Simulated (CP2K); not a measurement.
**PM3 run of C3H6OSn (SMILES C#[C][SnH2][O]C)**

Aim: the vertical singlet–triplet gap of C3H6OSn at PM3, from 2 runs. 

The results are computed with CP2K 2026.2.

1 further run of the same task is left out (set aside as unsound or not needed).

### Step 1. The molecule

C3H6OSn has 11 atoms, charge 0, and is taken as a singlet. As SMILES, `C#[C][SnH2][O]C`. Geometry: a rough force-field guess. This is one conformer, not always the lowest.

Bond lengths: C1–C2 1.152 Å, C2–Sn3 2.074 Å, Sn3–O4 1.972 Å, O4–C5 1.384 Å, C1–H6 1.119 Å, Sn3–H7 1.806 Å, Sn3–H8 1.744 Å, C5–H9 1.051 Å, C5–H10 1.124 Å, C5–H11 1.141 Å. Some angles: C1–C2–Sn3 178.5°, C2–Sn3–O4 112.7°, Sn3–O4–C5 109.1°, C2–C1–H6 175.3°, C2–Sn3–H7 109.6°, C2–Sn3–H8 110.9°, O4–Sn3–H7 107.0°, O4–Sn3–H8 110.1°, O4–C5–H9 111.3°, O4–C5–H10 107.3°.

### Step 2. Energy and forces at PM3

mol.inp reads:

```
&FORCE_EVAL
  METHOD Quickstep
  &DFT
    &QS
      METHOD PM3
      EPS_DEFAULT 1.0E-10
      &SE
        &COULOMB
          CUTOFF [angstrom] 50
          RC_RANGE [angstrom] 0
        &END COULOMB
        &EXCHANGE
          CUTOFF [angstrom] 50
          RC_RANGE [angstrom] 0
        &END EXCHANGE
      &END SE
    &END QS
    &POISSON
      PERIODIC NONE
      POISSON_SOLVER ANALYTIC
    &END POISSON
    &SCF
      SCF_GUESS ATOMIC
      EPS_SCF 1.0E-06
      MAX_SCF 80
      &DIAGONALIZATION
        ALGORITHM STANDARD
      &END DIAGONALIZATION
      &MIXING
        METHOD DIRECT_P_MIXING
        ALPHA 0.4
      &END MIXING
    &END SCF
    &PRINT
      &MOMENTS
        PERIODIC F
        REFERENCE COM
        MAX_MOMENT 1
      &END MOMENTS
      &MO ON
        ENERGIES T
        OCCUPATION_NUMBERS T
        NDIGITS 6
        &EACH
          QS_SCF 0
        &END EACH
        ADD_LAST NUMERIC
      &END MO
      &HIRSHFELD OFF
      &END HIRSHFELD
    &END PRINT
  &END DFT
  &SUBSYS
    &CELL
      ABC 12.9 11.6 13.4
      PERIODIC NONE
    &END CELL
    &COORD
      UNIT bohr
      C     -3.6379118     0.9654611     3.9073867
      C     -1.9619137     0.0243775     2.8856118
      Sn     1.0644827    -1.7372252     1.1238201
      O      0.7984093    -1.6771319    -2.5934601
      C      0.9065016     0.8019998    -3.4183256
      H     -5.2880206     1.9768425     4.7585194
      H      3.9587873    -0.1273675     1.9449061
      H      1.4010429    -4.8390217     2.1850903
      H      0.6610262     0.9199187    -5.3853415
      H      2.8206052     1.5609138    -2.8937376
      H     -0.5996101     2.0235187    -2.4755412
    &END COORD
    &TOPOLOGY
      &CENTER_COORDINATES
      &END CENTER_COORDINATES
    &END TOPOLOGY
  &END SUBSYS
  &PRINT
    &FORCES ON
    &END FORCES
  &END PRINT
&END FORCE_EVAL
&GLOBAL
  PROJECT_NAME mol
  RUN_TYPE ENERGY_FORCE
  PRINT_LEVEL MEDIUM
&END GLOBAL
```

Started as:

```console
OMP_NUM_THREADS=1 cp2k.psmp mol.inp > mol.out
```

The log of the run:

```text
CP2K| version string:                                       CP2K version 2026.2
[...]
 GLOBAL| Method name                                                        CP2K
[...]
 GLOBAL| Run type                                                   ENERGY_FORCE
[...]
                             - Atoms:                                         11
[...]
                             - Spherical basis functions:                     26
[...]
 Number of electrons:                                                         28
[...]
     1 P_Mix/Diag. 0.40E+00    0.0     0.79436540       -23.1657652350 -2.32E+01
[...]
    18 DIIS/Diag.  0.22E-06    0.0     0.00000043       -30.1344184197 -1.18E-11
  *** SCF run converged in    18 steps ***
  Core-core repulsion energy [eV]:                           1752.83186299917702
  Core Hamiltonian energy [eV]:                             -1266.56316275274412
  Two-electron integral energy [eV]:                        -2612.53585431760348
  Electronic energy [eV]:                                   -2572.83108991154586
  Total energy [eV]:                                         -819.99922691236861
  Atomic reference energy [eV]:                               821.86088489723954
  Heat of formation [kcal/mol]:                                42.93085640815573
[...]
 SE_DIPOLE| Moment [Debye]          0.16623830      -1.05011416      -0.99794804
 SE_DIPOLE| Derivative [a.u.]       0.00000000       0.00000000       0.00000000
 ENERGY| Total FORCE_EVAL ( QS ) energy [hartree]            -30.134418419694086
 FORCES| Atomic forces [hartree/bohr]
 FORCES|   Atom     x               y               z               |f|
 FORCES|      1 -1.02771966E-01  6.27707421E-02  5.38066750E-02   1.31899209E-01
 FORCES|      2  9.19250929E-02 -5.41389126E-02 -5.43440268E-02   1.19726847E-01
 FORCES|      3  2.57594501E-02 -2.51061838E-03  3.91894113E-02   4.69644805E-02
 FORCES|      4 -7.07985754E-03  2.08253947E-03 -7.63348261E-03   1.06175049E-02
 FORCES|      5  5.68250726E-03  2.06656164E-02  4.18744399E-02   4.70406984E-02
 FORCES|      6  2.61362054E-02 -1.77642101E-02 -1.02587525E-02   3.32251470E-02
 FORCES|      7 -3.18853276E-02 -1.43907410E-02 -8.11014231E-03   3.59101928E-02
 FORCES|      8 -5.58808265E-03  1.91125932E-02 -8.26604580E-03   2.15602736E-02
 FORCES|      9 -4.09371290E-03 -4.51132961E-03 -2.97014866E-02   3.03197771E-02
 FORCES|     10 -1.29568720E-02  1.28714542E-04 -6.10119587E-03   1.43220700E-02
 FORCES|     11  1.48725634E-02 -1.14443940E-02 -1.04553937E-02   2.14821450E-02
 FORCES| Sum     2.70616862E-16 -4.16333634E-17 -4.30211422E-16
 FORCES| Total atomic force                                       5.09949694E-16
[...]
```

Run time: 0.4 s. Hardware: 1 thread of Arm Neoverse N1, shared host; peak memory 0.14 GiB.

### Step 3. The triplet at the same level

qs.inp reads:

```
&GLOBAL
   PROJECT qs
   RUN_TYPE ENERGY_FORCE
   PRINT_LEVEL MEDIUM
&END GLOBAL

&FORCE_EVAL
   METHOD Quickstep
   &DFT
      MULTIPLICITY 3
      LSD T
      &QS
         METHOD PM3
         EPS_DEFAULT 1.0E-10
         &SE
            &COULOMB
               CUTOFF [angstrom] 50
               RC_RANGE [angstrom] 0
            &END COULOMB
            &EXCHANGE
               CUTOFF [angstrom] 50
               RC_RANGE [angstrom] 0
            &END EXCHANGE
         &END SE
      &END QS
      ! cluster boundary conditions
      &POISSON
         PERIODIC NONE
         POISSON_SOLVER ANALYTIC
      &END POISSON
      ! SCF settings
      &SCF
         SCF_GUESS ATOMIC
         EPS_SCF 1.0E-06
         MAX_SCF 80
         &DIAGONALIZATION
            ALGORITHM STANDARD
         &END DIAGONALIZATION
         &MIXING
            METHOD DIRECT_P_MIXING
            ALPHA 0.4
         &END MIXING
      &END SCF
      ! extra output
      &PRINT
         &MOMENTS
            PERIODIC F
            REFERENCE COM
            MAX_MOMENT 1
         &END MOMENTS
         &MO ON
            ENERGIES T
            OCCUPATION_NUMBERS T
            NDIGITS 6
            &EACH
               QS_SCF 0
            &END EACH
            ADD_LAST NUMERIC
         &END MO
         &HIRSHFELD OFF
         &END HIRSHFELD
      &END PRINT
   &END DFT
   &SUBSYS
      ! vacuum box
      &CELL
         ABC 12.9 11.6 13.4
         PERIODIC NONE
      &END CELL
      &COORD
         UNIT bohr
         C     -3.6379118     0.9654611     3.9073867
         C     -1.9619137     0.0243775     2.8856118
         Sn     1.0644827    -1.7372252     1.1238201
         O      0.7984093    -1.6771319    -2.5934601
         C      0.9065016     0.8019998    -3.4183256
         H     -5.2880206     1.9768425     4.7585194
         H      3.9587873    -0.1273675     1.9449061
         H      1.4010429    -4.8390217     2.1850903
         H      0.6610262     0.9199187    -5.3853415
         H      2.8206052     1.5609138    -2.8937376
         H     -0.5996101     2.0235187    -2.4755412
      &END COORD
      &TOPOLOGY
         &CENTER_COORDINATES
         &END CENTER_COORDINATES
      &END TOPOLOGY
   &END SUBSYS
   &PRINT
      &FORCES ON
      &END FORCES
   &END PRINT
&END FORCE_EVAL
```

Started as:

```console
OMP_NUM_THREADS=1 cp2k.psmp -i qs.inp -o qs.out
```

The log of the run:

```text
CP2K| version string:                                       CP2K version 2026.2
[...]
 GLOBAL| Method name                                                        CP2K
[...]
 GLOBAL| Run type                                                   ENERGY_FORCE
[...]
                             - Atoms:                                         11
[...]
                             - Spherical basis functions:                     26
[...]
 Number of electrons:                                                         15
[...]
     1 P_Mix/Diag. 0.40E+00    0.0     0.46618849       -23.1657652350 -2.32E+01
[...]
    39 DIIS/Diag.  0.45E-06    0.0     0.00000047       -30.0419399884 -3.12E-12
  *** SCF run converged in    39 steps ***
  Core-core repulsion energy [eV]:                           1752.83186299917702
  Core Hamiltonian energy [eV]:                             -1249.65858457489867
  Two-electron integral energy [eV]:                        -2641.31207848933946
  Electronic energy [eV]:                                   -2570.31462381956817
  Total energy [eV]:                                         -817.48276082039138
  Atomic reference energy [eV]:                               821.86088489723954
  Heat of formation [kcal/mol]:                               100.96194768734152
[...]
 SE_DIPOLE| Moment [Debye]         -0.24282650      -2.01702115       2.68671965
 SE_DIPOLE| Derivative [a.u.]       0.00000000       0.00000000       0.00000000
 ENERGY| Total FORCE_EVAL ( QS ) energy [hartree]            -30.041939988416516
 FORCES| Atomic forces [hartree/bohr]
 FORCES|   Atom     x               y               z               |f|
 FORCES|      1 -1.04764022E-01  6.38195578E-02  5.36836419E-02   1.33904330E-01
 FORCES|      2  8.67473291E-02 -5.02800304E-02 -4.30774337E-02   1.09127659E-01
 FORCES|      3  2.58252302E-02 -7.35144049E-03  7.90563529E-02   8.34918746E-02
 FORCES|      4 -1.11909289E-03  3.88603516E-02 -6.96652011E-02   7.97785657E-02
 FORCES|      5 -5.10299185E-03 -1.06001627E-02  3.30643353E-02   3.50949319E-02
 FORCES|      6  2.65967174E-02 -1.81038406E-02 -1.06872199E-02   3.39020809E-02
 FORCES|      7 -2.59789273E-02 -1.35516217E-02 -2.95165308E-03   2.94493357E-02
 FORCES|      8 -3.45120459E-03  1.53123207E-02 -1.50587847E-03   1.57685018E-02
 FORCES|      9 -3.05766708E-03 -8.92812648E-04 -3.13298659E-02   3.14913788E-02
 FORCES|     10 -1.12029826E-02 -4.61367242E-03 -1.27444028E-03   1.21826512E-02
 FORCES|     11  1.55076114E-02 -1.25986492E-02 -5.31263769E-03   2.06745276E-02
 FORCES| Sum     7.97972799E-17  1.38777878E-17  2.63677968E-16
 FORCES| Total atomic force                                       2.75837398E-16
[...]
```

Wall time 0.5 s (1 thread of Arm Neoverse N1, shared host); peak memory 0.14 GiB.

### Step 4. Outcome

Level: PM3.

| quantity | value |
| --- | --- |
| singlet: total energy | -30.13442 Eh |
| singlet: dipole moment | 1.46 D |
| singlet: HOMO energy | -10.95 eV |
| singlet: heat of formation at this unrelaxed shape | 42.9 kcal/mol |
| singlet: largest force on an atom | 6.783 eV/Å |
| triplet: total energy | -30.04194 Eh |
| triplet: dipole moment | 3.37 D |
| triplet: HOMO energy (highest over α and β) | -7.98 eV |
| triplet: heat of formation at this unrelaxed shape | 101.0 kcal/mol |
| triplet: largest force on an atom | 6.886 eV/Å |
| vertical energy of the triplet above the singlet | 2.516 eV |

In words: At this shape the triplet lies 2.52 eV (243 kJ/mol) above the singlet. 
